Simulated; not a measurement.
# HfZr2AlN4: random occupations of a lattice

The task, for HfZr2AlN4: see how the arrangement of the elements on one lattice changes energy, volume and gap.

Method: DFT PBE, scalar-relativistic, plane waves, PAW.

## Step 1: The starting structure

The cell holds 16 atoms (Al2Hf2N8Zr4): a = 6.257 Å, b = 6.257 Å, c = 6.257 Å, α = 60.00°, β = 60.00°, γ = 60.00°.

The sites of an ideal rock salt lattice, at a guessed lattice constant, take 2 Al, 2 Hf, 4 Zr; 8 N (sublattices apart by semicolons), with a shake of 0.02 Å. Warren-Cowley parameters of the first shell (negative: unlike neighbours preferred): Al-Hf -0.33, Al-Zr +0.00, Hf-Zr +0.00. In a cell this small the draw can fall short of the order aimed at.

As a file:

```
CELL_PARAMETERS angstrom
-4.42450 4.42450 0.00000
-4.42450 0.00000 4.42450
0.00000 4.42450 4.42450
ATOMIC_POSITIONS crystal
N 0.75040 0.75628 0.74666
N 0.24895 0.74929 0.75065
N 0.75439 0.24164 0.75039
N 0.74889 0.74800 0.25178
N 0.24666 0.24752 0.74629
N 0.24433 0.75560 0.24705
N 0.74153 0.25752 0.24916
N 0.24689 0.24662 0.25247
Al 0.00263 0.50276 0.00867
Al 0.99880 0.50214 0.50032
Zr 0.00098 0.99948 0.99575
Zr 0.50800 0.99686 0.99286
Zr 0.99772 0.99853 0.50619
Zr 0.49486 0.99984 0.50341
Hf 0.50161 0.49717 0.00366
Hf 0.49858 0.50366 0.50367
```

## Step 2: Relaxation without symmetry, coarse mesh

Cell and atoms move without symmetry, on a coarse mesh with loose thresholds.

File input.yaml:

```yaml
crystal:
  lattice:
    - [-4.4245, 4.4245, 0.0]
    - [-4.4245, 0.0, 4.4245]
    - [0.0, 4.4245, 4.4245]
  atoms:
    - { symbol: "N", position: [0.7504008527, 0.756275175, 0.7466599088] }
    - { symbol: "N", position: [0.2489531386, 0.7492913977, 0.7506475724] }
    - { symbol: "N", position: [0.7543894753, 0.2416370006, 0.7503946843] }
    - { symbol: "N", position: [0.7488882749, 0.7479995092, 0.2517831828] }
    - { symbol: "N", position: [0.246657993, 0.2475165382, 0.7462878521] }
    - { symbol: "N", position: [0.2443288826, 0.7556002998, 0.2470496327] }
    - { symbol: "N", position: [0.7415321947, 0.2575235106, 0.249164271] }
    - { symbol: "N", position: [0.2468878036, 0.2466156774, 0.2524717924] }
    - { symbol: Al, position: [0.0026259469, 0.5027626967, 0.008672024] }
    - { symbol: Al, position: [0.9988033558, 0.5021355635, 0.5003152751] }
    - { symbol: Zr, position: [0.0009812853, 0.9994757861, 0.9957489473] }
    - { symbol: Zr, position: [0.5079997981, 0.9968594229, 0.9928633291] }
    - { symbol: Zr, position: [0.9977192448, 0.9985252925, 0.5061926301] }
    - { symbol: Zr, position: [0.4948567761, 0.9998357947, 0.5034076006] }
    - { symbol: Hf, position: [0.5016072006, 0.4971652877, 0.003659133] }
    - { symbol: Hf, position: [0.4985766598, 0.5036593357, 0.5036691062] }
  symmetry: { detect: false }
basis:
  ecutwfc: 420
kpoints:
  mp_grid: { grid: [3, 3, 3], shift: [0.0, 0.0, 0.0] }
hamiltonian:
  xc: pbe
scf:
  occupations: { method: gaussian, width: 0.1 }
  lower_state_search: "off"
output:
  forces: true
  stress: true
  eigenvalues: true
relax:
  adjacent_minimum: "off"
  f_tol: 0.04
  max_steps: 50
  cell: { stress_tol: 0.3 }
```

Run with:

```
> dft run input.yaml --threads 4 --pin off --max-ram 9216MiB --backend cpu --events-out ev --progress --plain --runs-dir out
```

Standard output (excerpt; [...] marks lines left out):

```text
Warning: RAYON_NUM_THREADS=4 ignored (pool sized by the plan → 4); use --threads N
[...]
Pseudopotentials: kind: paw
Pseudopotential: N, paw, valence charge 5, recommended cutoff 420 eV (normal), N.paw
Pseudopotential: Al, paw, valence charge 3, recommended cutoff 420 eV (normal), Al.paw
Pseudopotential: Zr, paw, valence charge 12, recommended cutoff 420 eV (normal), Zr.paw
Pseudopotential: Hf, paw, valence charge 26, recommended cutoff 420 eV (normal), Hf.paw
Functional definition: PBE
[...]
Crystal: 16 atoms, lattice volume = 173.230 Å³
Basis set: ecut = 420 eV, 3383 PW (Γ), exchange–correlation on 90×90×90 points (8 copies of the dense FFT grid, shifted against one another)
Bands: 89, of which v1, the nominal top of the filled ones, is band 73 counted from 1 (72 counted from 0)
Symmetry: 1 space group operations
k-points: 14 of 27 (time reversal used)
[...]
SCF iter   1: F=—  HF=-52346.247759 eV  |F-HF|=—  |Δ(HF+E_count)|=         —  Δρ=6.60e-3  dr2=1.95e-1  ethr=1.77e-3  ⟨swp⟩=5.4  Hψ=4409  notcnv=0  defer=5
[...]
relax step   1: F+E_penalty+E_count = -52346.20535359 eV  Δ(F+E_penalty+E_count) = +0.000e0 eV  max|allowed force component| = 2.431e0 eV/Å  Δτ_max = 0.0000 Å  P = +15.288 GPa  Ω = 173.230 Å³  (9 SCF iters, dr2 threshold 1.00e-7 eV, accepted)
[...]
relax step   3: F+E_penalty+E_count = -52348.18208778 eV  Δ(F+E_penalty+E_count) = -1.634e-1 eV  max|allowed force component| = 3.565e-1 eV/Å  Δτ_max = 0.0821 Å  P = +0.585 GPa  Ω = 179.340 Å³  energy of the carried Pulay correction = -1.746e-2 eV  (7 SCF iters, dr2 threshold 1.60e-6 eV, accepted)
[...]
relax step   4: F+E_penalty+E_count = -52348.23076869 eV  Δ(F+E_penalty+E_count) = -4.868e-2 eV  max|allowed force component| = 5.497e-2 eV/Å  Δτ_max = 0.0372 Å  P = +0.302 GPa  Ω = 179.604 Å³  energy of the carried Pulay correction = -1.821e-2 eV  (7 SCF iters, dr2 threshold 1.60e-6 eV, accepted)
[...]
SCF iter   4: F=-52348.231285 eV  HF=-52348.231286 eV  |F-HF|=1.01e-6  |Δ(HF+E_count)|=   2.61e-6  Δρ=1.85e-5  dr2=9.20e-7  ethr=8.94e-10  ⟨swp⟩=6.4  Hψ=6216  notcnv=0
```

## Step 3: The log goes on: elements placed on the rock salt lattice with like neighbours

Output, continued (excerpt; [...] marks lines left out):

```text
[...]
relax step   5: F+E_penalty+E_count = -52348.23128480 eV  Δ(F+E_penalty+E_count) = -5.161e-4 eV  max|allowed force component| = 2.586e-3 eV/Å  Δτ_max = 0.0029 Å  P = -0.005 GPa  Ω = 179.804 Å³  energy of the carried Pulay correction = -1.877e-2 eV  (4 SCF iters, dr2 threshold 1.30e-6 eV, accepted)
[...]
relax step   6: F+E_penalty+E_count = -52348.25478887 eV  Δ(F+E_penalty+E_count) = -2.350e-2 eV  max|allowed force component| = 3.138e-3 eV/Å  Δτ_max = 0.0000 Å  P = +0.180 GPa  Ω = 179.804 Å³  stress off target by 2.80e-1 GPa  SCF on the basis re-selected at this cell (its energy is not [...]
SCF converged after 6 iterations
Free energy (F): -52348.254789 eV
[...]
E sigma→0 (E₀):  -52348.241790 eV
Entropy (-TS):   -0.025997 eV (-1.625 meV/atom)
Fermi energy:    17.818336 eV
[...]
--- Forces (eV/Å), atoms counted from 1 ---
[...]
    - { symbol: N, position: [0.24082300842900423, 0.7326866840954028, 0.2634351114150604] }
    - { symbol: N, position: [0.7573310262810575, 0.2676755681518359, 0.23767785447582396] }
    - { symbol: N, position: [0.22444971773495087, 0.2790234638793627, 0.24844821733630823] }
    - { symbol: Al, position: [-0.0009195613100712041, 0.5001758766507844, 0.0005821420467420624] }
    - { symbol: Al, position: [0.9990803457662975, 0.5001792870696311, 0.500567127521032] }
    - { symbol: Zr, position: [-0.0009174005819526654, 1.0001807183848042, 1.0005659983793163] }
    - { symbol: Zr, position: [0.49907070451604174, 1.0001864967122702, 1.000563035594096] }
    - { symbol: Zr, position: [0.9990863344229481, 1.0001626426269217, 0.5005627743695646] }
    - { symbol: Zr, position: [0.4990710906812875, 1.0001830732352883, 0.500557465254583] }
    - { symbol: Hf, position: [0.4990617638744562, 0.5001908500555218, 0.0005596773312491754] }
    - { symbol: Hf, position: [0.4990839622176701, 0.5001738166587983, 0.5005522677749543] }
```

It took 43 s on 4 threads of Intel Xeon Platinum 8259CL at 2.50GHz (Skylake/Cascade Lake), shared host; peak memory 0.83 GiB.

Relaxation path:

```csv
step,energy from step 1 (eV/cell),largest force component (eV/Å),pressure (GPa),volume (Å³)
1,0.0000,2.4314,15.29,173.23
2,-1.8134,0.5986,-6.32,184.92
3,-1.9767,0.3565,0.59,179.34
4,-2.0254,0.0550,0.30,179.60
5,-2.0259,0.0026,-0.01,179.80
6,-2.0494,0.0031,0.18,179.80
```

Step 1 is the start. Step 6 repeats the geometry before on a plane-wave basis chosen anew for that cell, so the energy can jump there without any move; the table keeps such jumps.

| input's cell | before | after | change |
| --- | --- | --- | --- |
| a (Å) | 6.257 | 6.303 | +0.7 % |
| b (Å) | 6.257 | 6.377 | +1.9 % |
| c (Å) | 6.257 | 6.271 | +0.2 % |
| α (°) | 60.00 | 60.55 | +0.55° |
| β (°) | 60.00 | 60.17 | +0.17° |
| γ (°) | 60.00 | 60.47 | +0.47° |
| volume (Å³/atom) | 10.83 | 11.24 | +3.8 % |

The atom that moved most is N1, by 0.19 Å, apart from the change of the cell.

(Part 1 of 2 ends here.)
